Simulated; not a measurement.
**GePt3: random packings**

Aim: for GePt3, see where random packings of this composition relax to.

All numbers below are computed with an electronic-structure code (DFT PBE, scalar-relativistic, plane waves, PAW).

## (1) The structure to begin with

The cell holds 16 atoms (Ge4Pt12): a = 6.615 Å, b = 6.660 Å, c = 6.588 Å, α = 86.09°, β = 80.71°, γ = 82.98°.

4 Ge, 12 Pt were thrown into a skewed cell at random, at 1.16 times a reference volume of the solid, and pushed apart as soft spheres.

Coordinates:

```cif
data_structure
_symmetry_space_group_name_H-M 'P 1'
_symmetry_Int_Tables_number 1
_cell_length_a 6.6151
_cell_length_b 6.6603
_cell_length_c 6.5881
_cell_angle_alpha 86.094
_cell_angle_beta 80.715
_cell_angle_gamma 82.982
_cell_volume 283.96
loop_
_atom_site_label
_atom_site_type_symbol
_atom_site_fract_x
_atom_site_fract_y
_atom_site_fract_z
_atom_site_occupancy
Ge1 Ge 0.68184 0.18486 0.31356 1
Ge2 Ge 0.44581 0.81684 0.95478 1
Ge3 Ge 0.43194 0.49390 0.23994 1
Ge4 Ge 0.23306 0.52695 0.96289 1
Pt1 Pt 0.84173 0.88749 0.03547 1
Pt2 Pt 0.52313 0.83151 0.34307 1
Pt3 Pt 0.84568 0.17541 0.72200 1
Pt4 Pt 0.11002 0.44035 0.53999 1
Pt5 Pt 0.39414 0.12289 0.62001 1
Pt6 Pt 0.16143 0.80421 0.68583 1
Pt7 Pt 0.48353 0.19143 0.00940 1
Pt8 Pt 0.07075 0.20522 0.22788 1
Pt9 Pt 0.57505 0.47185 0.58034 1
Pt10 Pt 0.85247 0.48854 0.96427 1
Pt11 Pt 0.75319 0.80127 0.65393 1
Pt12 Pt 0.13603 0.78295 0.28002 1
```

## (2) Relaxation without symmetry, coarse mesh

Cell and atoms move without symmetry, on a coarse mesh with loose thresholds.

The input, input.yaml:

```yaml
crystal:
  lattice:
    - [6.581854, 0.398558, 0.528541]
    - [0.398558, 6.645034, 0.210334]
    - [0.528541, 0.210334, 6.563509]
  atoms:
    - { symbol: Ge, position: [0.6818394859, 0.1848558198, 0.3135556137] }
    - { symbol: Ge, position: [0.4458078537, 0.8168351325, 0.9547806064] }
    - { symbol: Ge, position: [0.431935687, 0.4938986713, 0.2399363088] }
    - { symbol: Ge, position: [0.2330573492, 0.5269544919, 0.9628903676] }
    - { symbol: Pt, position: [0.8417340029, 0.8874925343, 0.0354748272] }
    - { symbol: Pt, position: [0.523132146, 0.8315078573, 0.3430724509] }
    - { symbol: Pt, position: [0.8456806063, 0.1754136242, 0.7220008286] }
    - { symbol: Pt, position: [0.1100243353, 0.4403522275, 0.5399924529] }
    - { symbol: Pt, position: [0.3941420971, 0.1228867933, 0.6200086781] }
    - { symbol: Pt, position: [0.1614343491, 0.8042069252, 0.6858319301] }
    - { symbol: Pt, position: [0.4835255344, 0.191434744, 0.009397725] }
    - { symbol: Pt, position: [0.0707504208, 0.2052216164, 0.2278799563] }
    - { symbol: Pt, position: [0.5750532936, 0.4718510078, 0.5803429615] }
    - { symbol: Pt, position: [0.8524696509, 0.4885427157, 0.9642660786] }
    - { symbol: Pt, position: [0.7531908987, 0.8012687502, 0.653932483] }
    - { symbol: Pt, position: [0.1360254543, 0.7829509364, 0.2800220644] }
  symmetry: { detect: false }
basis:
  ecutwfc: 420
kpoints:
  mp_grid: { grid: [2, 2, 2], shift: [0.5, 0.5, 0.5] }
hamiltonian:
  xc: pbe
scf:
  occupations: { method: gaussian, width: 0.1 }
  lower_state_search: "off"
output:
  forces: true
  stress: true
  eigenvalues: true
relax:
  adjacent_minimum: "off"
  f_tol: 0.04
  max_steps: 70
  cell: { stress_tol: 0.3 }
```

Launch:

```bash
dft run input.yaml --threads 2 --pin off --max-ram 4096MiB --backend cpu --events-out ev --progress --plain --runs-dir out
```

What it wrote (excerpt; [...] marks lines left out):

```text
Warning: RAYON_NUM_THREADS=2 ignored (pool sized by the plan → 2); use --threads N
[...]
Pseudopotentials: kind: paw
Pseudopotential: Ge, paw, valence charge 14, recommended cutoff 420 eV (normal), Ge.paw
Pseudopotential: Pt, paw, valence charge 18, recommended cutoff 420 eV (normal), Pt.paw
Functional definition: PBE
[...]
Crystal: 16 atoms, lattice volume = 283.964 Å³
Basis set: ecut = 420 eV, 5533 PW (Γ), exchange–correlation on 90×90×90 points (8 copies of the dense FFT grid, shifted against one another)
Bands: 164, of which v1, the nominal top of the filled ones, is band 136 counted from 1 (135 counted from 0)
Symmetry: 1 space group operations
k-points: 4 of 8 (time reversal used)
[...]
relax step  18: F+E_penalty+E_count = -167459.32954328 eV  Δ(F+E_penalty+E_count) = -5.131e-3 eV  max|allowed force component| = 4.425e-2 eV/Å  Δτ_max = 0.0532 Å  P = -0.059 GPa  Ω = 264.996 Å³  energy of the carried Pulay correction = +7.047e-3 eV  (7 SCF iters, dr2 threshold 3.37e-7 eV, accepted)
relax step  19: F+E_penalty+E_count = -167459.33157690 eV  Δ(F+E_penalty+E_count) = -2.034e-3 eV  max|allowed force component| = 2.140e-2 eV/Å  Δτ_max = 0.0240 Å  P = +0.012 GPa  Ω = 264.871 Å³  energy of the carried Pulay correction = +7.096e-3 eV  (6 SCF iters, dr2 threshold 1.22e-7 eV, accepted)
[...]
SCF iter   6: F=-167459.334427 eV  HF=-167459.334427 eV  |F-HF|=5.82e-11  |Δ(HF+E_count)|=   3.78e-9  Δρ=5.12e-7  dr2=8.57e-10  ethr=2.12e-12  ⟨swp⟩=4.5  Hψ=1975  notcnv=0
[...]
```

## (3) The log goes on: atoms packed at random at 1.16 times the crystal's volume

The log, continued:

```text
relax step  20: F+E_penalty+E_count = -167459.33442723 eV  Δ(F+E_penalty+E_count) = -2.850e-3 eV  max|allowed force component| = 2.198e-2 eV/Å  Δτ_max = 0.0000 Å  P = +0.071 GPa  Ω = 264.871 Å³  stress off target by 2.22e-1 GPa  SCF on the basis re-selected at this cell (its energy is not comparable with the rows above)  (6 SCF iters)
basis re-selected at this cell: Δ(F+E_penalty+E_count) = -2.850e-3 eV, ΔP = +0.059 GPa vs the last step (what re-selecting the basis moved, of the pressure what is left beyond the Pulay correction that the steps carried, after the strain that the cell walked since its last selection, with what the two solves' SCF thresholds leave and, on support functions, any second-order correction that the steps lacked; it is no measure of the basis error at this ecutwfc). The dense FFT grid was sized anew with the basis: this SCF ran on 48×48×45 points, the steps before it on 45×45×45, so part of this shift can come from that change (see relax.cell in the input reference). This SCF's stress stands 2.22e-1 GPa from its target on what of the cell is left free (relax.cell.stress_tol is 3.00e-1 GPa) and its largest allowed force component is 2.20e-2 eV/Å (relax.f_tol is 4.00e-2 eV/Å): within both
SCF converged after 6 iterations
Free energy (F): -167459.334427 eV
Harris-Foulkes:  -167459.334427 eV  (|F-HF|=5.82e-11)
Internal energy: -167459.292855 eV  (E = F + TS)
E sigma→0 (E₀):  -167459.313641 eV
Entropy (-TS):   -0.041573 eV (-2.598 meV/atom)
Fermi energy:    18.847425 eV
--- Per-component energies (eV) ---
  E_band       = -2528.482860
  E_kinetic    = 8105.771457
  E_local      = -28613.999545  (includes V_loc(G=0)·N_el)
  E_nonlocal   = 4080.119434
  E_hartree    = 11259.397869
  E_xc         = -3443.984672
  E_vxc        = -3893.183880  (∫ρ·V_xc dr)
  E_paw        = -121535.578640  (= ΣΔE_a)
  E_vpaw       = -4725.992243  (= ΣTr[D̂ρ^β])
  E_aug_tail   = 0.003649  (compensation charges beyond the density's cutoff)
  E_ewald      = -37311.022407
  E_smearing   = -0.041573  (= −TS)
  E_closure    = -0.000000  (closes the sum)
  Σ components = -167459.334427   (vs F -167459.334427, Δ=0.00e0)
--- Forces (eV/Å), atoms counted from 1 ---
  atom   1  Ge    -0.00431944    -0.00117017    -0.00435763
  atom   2  Ge    -0.00243834     0.01454715    -0.00612437
  atom   3  Ge    -0.00379232    -0.00322464    -0.01100154
  atom   4  Ge     0.00268812     0.00218264     0.00144691
  atom   5  Pt    -0.00672118    -0.00580486     0.00289529
  atom   6  Pt    -0.00455880     0.01190206     0.00906610
  atom   7  Pt     0.00475538     0.01569376     0.00604572
  atom   8  Pt     0.00884830    -0.00935408    -0.00376278
  atom   9  Pt     0.00789537    -0.00018582    -0.00338737
  atom  10  Pt    -0.02198307    -0.01856594     0.00897221
  atom  11  Pt     0.00141793    -0.01726895    -0.01468943
  atom  12  Pt    -0.00055632     0.00396017    -0.00034103
  atom  13  Pt     0.00724053    -0.00144991    -0.00555386
  atom  14  Pt    -0.00455099    -0.00388607     0.01190482
  atom  15  Pt     0.01243233     0.00533089    -0.00368721
  atom  16  Pt     0.00364223     0.00729276     0.01257232
  max |Σ_I F_I| component: 1.85e-6 eV/Å
--- Stress (GPa, compression-positive) ---
        0.113814       0.119403       0.055445
        0.119403       0.063651       0.003177
        0.055445       0.003177       0.036251
  P = ⅓ Tr σ = 0.0712 GPa (0.712 kbar)
--- Band table (eV) ---
  k-point 0: bands = ["-79.6292", "-79.6061", "-79.5689", "-79.5612", "-79.5509", "-79.4558", "-79.4471", "-79.3983", "-79.3909", "-79.3446", "-79.2932", "-79.1063", "-34.0092", "-33.9835", "-33.9649", "-33.9356", "-33.9145", "-33.8881", "-33.8782", "-33.8458", "-33.8328", "-33.8181", "-33.8122", "-33.8048", "-33.7777", "-33.7659", "-33.7538", "-33.7421", "-33.7286", "-33.7167", "-33.7038", "-33.7013", "-33.6693", "-33.6627", "-33.6453", "-33.6294", "-33.6212", "-33.5943", "-33.5665", "-33.5583", "-33.5444", "-33.5007", "-33.4875", "-33.4746", "-33.4415", "-33.3487", "-33.3198", "-33.2654", "-6.2034", "-6.1942", "-6.1840", "-6.1609", "-6.1440", "-6.0940", "-6.0858", "-6.0681", "-6.0579", "-6.0451", "-6.0378", "-6.0355", "-6.0207", "-6.0114", "-6.0061", "-6.0009", "-5.9935", "-5.9894", "-5.9875", "-5.9762", "7.3738", "8.7159", "8.7946", "9.1864", "11.5790", "11.9191", "12.1379", "12.2676", "12.6932", "12.8320", "12.9592", "13.2362", "13.3863", "13.5619", "13.6236", "13.6631", "13.8426", "13.9383", "14.0217", "14.1119", "14.2015", "14.2796", "14.3072", "14.4571", "14.4693", "14.5864", "14.5997", "14.7404", "14.8342", "14.8641", "14.9851", "15.0850", "15.1622", "15.2550", "15.3271", "15.4198", "15.4669", "15.6159", "15.6868", "15.8643", "15.9540", "16.0978", "16.2192", "16.2553", "16.3505", "16.4200", "16.4574", "16.5794", "16.6290", "16.6669", "16.7967", "16.8558", "16.9103", "17.0051", "17.0805", "17.1627", "17.2759", "17.4104", "17.5049", "17.5702", "17.7090", "17.8203", "17.8764", "17.9281", "18.1279", "18.2678", "18.3578", "18.5919", "18.6531", "19.0473", "19.3820", "19.7417", "20.2489", "20.4539", "20.6100", "21.2813", "21.6594", "22.2766", "22.3536", "22.8413", "22.9708", "23.2180", "23.8073", "24.0445", "24.3297", "24.7197", "25.1057", "25.4349", "25.7235", "26.0240", "26.2159", "26.4178", "26.9794", "27.5302", "27.7897", "27.9504"]
  k-point 1: bands = ["-79.6292", "-79.6061", "-79.5689", "-79.5612", "-79.5509", "-79.4558", "-79.4471", "-79.3984", "-79.3908", "-79.3446", "-79.2932", "-79.1063", "-34.0140", "-33.9864", "-33.9692", "-33.9368", "-33.9076", "-33.8847", "-33.8803", "-33.8478", "-33.8317", "-33.8171", "-33.8068", "-33.7978", "-33.7797", "-33.7629", "-33.7550", "-33.7444", "-33.7304", "-33.7195", "-33.7123", "-33.6925", "-33.6651", "-33.6515", "-33.6440", "-33.6352", "-33.6252", "-33.5964", "-33.5681", "-33.5606", "-33.5421", "-33.5026", "-33.4880", "-33.4748", "-33.4423", "-33.3492", "-33.3198", "-33.2654", "-6.2034", "-6.1942", "-6.1839", "-6.1609", "-6.1440", "-6.0940", "-6.0858", "-6.0681", "-6.0579", "-6.0451", "-6.0378", "-6.0355", "-6.0207", "-6.0114", "-6.0061", "-6.0009", "-5.9934", "-5.9894", "-5.9875", "-5.9762", "7.5199", "8.5572", "8.8364", "9.1338", "11.4403", "11.7976", "12.2052", "12.2406", "12.6964", "12.9432", "13.0265", "13.2765", "13.3951", "13.4760", "13.5908", "13.6848", "13.7923", "13.8949", "13.9394", "14.0460", "14.1224", "14.2256", "14.2866", "14.3661", "14.4720", "14.6215", "14.7085", "14.8151", "14.8928", "14.9458", "15.0321", "15.0621", "15.2016", "15.2843", "15.3840", "15.4653", "15.5594", "15.6205", "15.7495", "15.8539", "15.9314", "15.9947", "16.1645", "16.2843", "16.3680", "16.3850", "16.4857", "16.5538", "16.6596", "16.7037", "16.8096", "16.8850", "16.9411", "17.0191", "17.1127", "17.2687", "17.2910", "17.4268", "17.4732", "17.5504", "17.6714", "17.8166", "17.9556", "18.0347", "18.1116", "18.2261", "18.3692", "18.5762", "18.9460", "19.2566", "19.5502", "19.7155", "20.2235", "20.3870", "20.7751", "20.9913", "21.6491", "21.8299", "22.1777", "22.4091", "22.7046", "23.3872", "23.4658", "23.9158", "24.2068", "24.7222", "25.1578", "25.3800", "25.8776", "26.0542", "26.2003", "26.4555", "26.8595", "27.3046", "27.7117", "28.0968"]
  k-point 2: bands = ["-79.6292", "-79.6061", "-79.5689", "-79.5612", "-79.5509", "-79.4559", "-79.4471", "-79.3983", "-79.3909", "-79.3446", "-79.2932", "-79.1063", "-34.0114", "-33.9837", "-33.9702", "-33.9366", "-33.9161", "-33.8905", "-33.8802", "-33.8524", "-33.8240", "-33.8161", "-33.8146", "-33.7983", "-33.7771", "-33.7622", "-33.7468", "-33.7294", "-33.7205", "-33.7096", "-33.7068", "-33.7001", "-33.6807", "-33.6649", "-33.6582", "-33.6305", "-33.6205", "-33.5946", "-33.5747", "-33.5566", "-33.5428", "-33.5037", "-33.4845", "-33.4720", "-33.4405", "-33.3495", "-33.3206", "-33.2661", "-6.2026", "-6.1941", "-6.1840", "-6.1608", "-6.1439", "-6.0941", "-6.0864", "-6.0684", "-6.0580", "-6.0450", "-6.0378", "-6.0355", "-6.0207", "-6.0115", "-6.0062", "-6.0009", "-5.9933", "-5.9894", "-5.9874", "-5.9762", "7.5241", "8.4379", "8.7905", "9.1974", "11.6306", "11.8983", "12.1817", "12.6459", "12.7471", "12.8930", "13.0464", "13.2137", "13.3633", "13.4368", "13.5156", "13.6332", "13.7647", "13.8722", "14.0136", "14.1050", "14.1760", "14.2535", "14.3373", "14.4271", "14.4573", "14.5164", "14.6127", "14.7429", "14.7654", "14.9178", "14.9593", "15.0528", "15.1351", "15.2182", "15.3018", "15.4772", "15.5220", "15.6535", "15.7295", "15.8549", "15.9198", "15.9981", "16.0558", "16.2208", "16.3629", "16.4072", "16.4828", "16.5624", "16.6361", "16.6731", "16.7443", "16.8136", "16.8947", "16.9243", "17.1093", "17.2217", "17.2913", "17.4274", "17.5428", "17.6300", "17.7532", "17.8134", "17.9431", "18.0128", "18.1669", "18.3504", "18.4939", "18.8495", "18.9130", "19.1372", "19.3732", "19.4051", "19.9241", "20.0818", "20.5803", "21.0630", "21.6621", "22.2653", "22.5581", "23.0043", "23.1949", "23.4837", "23.9176", "24.1632", "24.5207", "24.7817", "25.0825", "25.4186", "25.7623", "25.9300", "26.2942", "26.5768", "26.8206", "27.0542", "27.4176", "27.8836"]
  k-point 3: bands = ["-79.6292", "-79.6061", "-79.5689", "-79.5612", "-79.5509", "-79.4559", "-79.4471", "-79.3984", "-79.3908", "-79.3446", "-79.2932", "-79.1063", "-34.0156", "-33.9870", "-33.9744", "-33.9391", "-33.9095", "-33.8851", "-33.8818", "-33.8552", "-33.8234", "-33.8130", "-33.8090", "-33.7940", "-33.7746", "-33.7591", "-33.7519", "-33.7385", "-33.7238", "-33.7120", "-33.7049", "-33.6942", "-33.6765", "-33.6638", "-33.6455", "-33.6383", "-33.6259", "-33.5924", "-33.5745", "-33.5611", "-33.5422", "-33.5060", "-33.4851", "-33.4716", "-33.4413", "-33.3499", "-33.3206", "-33.2661", "-6.2026", "-6.1941", "-6.1840", "-6.1609", "-6.1439", "-6.0941", "-6.0864", "-6.0684", "-6.0580", "-6.0450", "-6.0378", "-6.0355", "-6.0207", "-6.0114", "-6.0062", "-6.0009", "-5.9933", "-5.9894", "-5.9874", "-5.9763", "7.7823", "8.3286", "8.6785", "9.0702", "11.5893", "11.6770", "12.3288", "12.4830", "12.8687", "12.9419", "13.1205", "13.3041", "13.4023", "13.4804", "13.5157", "13.6458", "13.7852", "13.8292", "13.9070", "14.0053", "14.1172", "14.1931", "14.2367", "14.3656", "14.4813", "14.5603", "14.6281", "14.7560", "14.8431", "14.9006", "15.0168", "15.0928", "15.2127", "15.2564", "15.4416", "15.4872", "15.5384", "15.6440", "15.7004", "15.8046", "15.9075", "16.0217", "16.0856", "16.1895", "16.2517", "16.3247", "16.4651", "16.6334", "16.6623", "16.7237", "16.8311", "16.8884", "16.9746", "17.0161", "17.0763", "17.2249", "17.3494", "17.4104", "17.4762", "17.6159", "17.7260", "17.9189", "18.0104", "18.1260", "18.2518", "18.3961", "18.5040", "18.8978", "18.9994", "19.2182", "19.3923", "19.6304", "19.8835", "20.1905", "20.4753", "21.0820", "21.3247", "21.5674", "22.0340", "22.4017", "22.8035", "23.4538", "23.6678", "24.2930", "24.6158", "24.9039", "25.3817", "25.6492", "25.7575", "26.2034", "26.3951", "26.7491", "26.9208", "27.2834", "27.5028", "28.0284"]
--- Relaxed structure (19 steps of the walk, 19 accepted, 1 SCFs on fresh bases) ---
  F+E_penalty+E_count = -167459.33442723 eV   max|allowed force component| = 2.198e-2 eV/Å   (the final SCF, on the basis selected at the relaxed cell)
  cell:  # Å, volume = 264.8705 Å³
    - [6.659464847470607, 0.8961986878471703, 1.0752263650058898]
    - [0.9541205038268873, 6.721227822326967, -0.23284961539564902]
    - [1.147182144231322, -0.2076551850550198, 6.239320013050468]
  atoms:
    - { symbol: Ge, position: [0.779961310998273, 0.10371398513247389, 0.31486229674935934] }
    - { symbol: Ge, position: [0.41913436246387953, 0.9314685250854082, 1.0139978777147227] }
    - { symbol: Ge, position: [0.38696279231626246, 0.4585913811738075, 0.3029897012901765] }
    - { symbol: Ge, position: [0.1299017261284604, 0.5049742870646983, 0.9640941605208577] }
    - { symbol: Pt, position: [0.8260925663617837, 0.862361939614663, -0.012985061285580066] }
    - { symbol: Pt, position: [0.5004945940672488, 0.7710728855314516, 0.3264072394611768] }
    - { symbol: Pt, position: [0.9634546693829277, 0.10470524923773478, 0.6627725761120792] }
    - { symbol: Pt, position: [0.01679440229363134, 0.5384028329365281, 0.6235593822838599] }
    - { symbol: Pt, position: [0.3639372736860726, 0.17873208925425155, 0.5532540100090086] }
    - { symbol: Pt, position: [0.27199896749896435, 0.7825549473455287, 0.7614741192308974] }
    - { symbol: Pt, position: [0.4986100389988569, 0.26627032447204996, -0.09226667692479852] }
    - { symbol: Pt, position: [0.1220055273941589, 0.24015488819036276, 0.2536929504649737] }
    - { symbol: Pt, position: [0.6663047534567489, 0.44675911453864303, 0.5476295844903903] }
    - { symbol: Pt, position: [0.7987538703545106, 0.3866185581646242, 1.0455911945260488] }
    - { symbol: Pt, position: [0.690233076094742, 0.8587568095060253, 0.6161937423075633] }
    - { symbol: Pt, position: [0.10516323370347735, 0.790536030551749, 0.25211823614926476] }
```

Run time: 3.7 min. Hardware: 2 threads of Intel Xeon Platinum 8259CL at 2.50GHz (Skylake/Cascade Lake), shared host; peak memory 0.88 GiB.

The steps of the relaxation:

| step | energy from step 1 (eV/cell) | largest force component (eV/Å) | pressure (GPa) | volume (Å³) |
| --- | --- | --- | --- | --- |
| 1 | 0.0000 | 2.5306 | -5.34 | 283.96 |
| 2 | -1.4122 | 0.8020 | 6.35 | 262.13 |
| 3 | -2.3457 | 0.5664 | -0.16 | 269.27 |
| 4 | -3.1581 | 0.5492 | -0.65 | 267.72 |
| 5 | -3.6845 | 0.6281 | 0.45 | 265.26 |
| 6 | -4.1871 | 0.3530 | 0.81 | 264.15 |
| 7 | -4.4055 | 0.7265 | 1.41 | 263.86 |
| 8 | -4.6337 | 0.2239 | 0.23 | 265.59 |
| 9 | -4.6996 | 0.1614 | 0.30 | 265.68 |
| 10 | -4.7127 | 0.1591 | -0.19 | 266.32 |
| 11 | -4.7906 | 0.2792 | 0.47 | 264.42 |
| 12 | -4.8440 | 0.2837 | -0.03 | 265.31 |
| 13 | -4.8694 | 0.4632 | -0.95 | 266.38 |
| 14 | -4.9889 | 0.2065 | 0.31 | 264.27 |
| 15 | -5.0124 | 0.2549 | -0.56 | 265.41 |
| 16 | -5.0433 | 0.1665 | 0.08 | 264.88 |
| 17 | -5.0532 | 0.0734 | 0.14 | 264.61 |
| 18 | -5.0583 | 0.0443 | -0.06 | 265.00 |
| 19 | -5.0604 | 0.0214 | 0.01 | 264.87 |
| 20 | -5.0632 | 0.0220 | 0.07 | 264.87 |

Step 1 is the start. Step 20 repeats the geometry before on a plane-wave basis chosen anew for that cell, so the energy can jump there without any move; the table keeps such jumps.

| input's cell | before | after | change |
| --- | --- | --- | --- |
| a (Å) | 6.615 | 6.805 | +2.9 % |
| b (Å) | 6.660 | 6.793 | +2.0 % |
| c (Å) | 6.588 | 6.347 | -3.7 % |
| α (°) | 86.09 | 92.33 | +6.24° |
| β (°) | 80.71 | 70.86 | -9.85° |
| γ (°) | 82.98 | 74.79 | -8.19° |
| volume (Å³/atom) | 17.75 | 16.55 | -6.7 % |


(Part 1 of 2 ends here.)
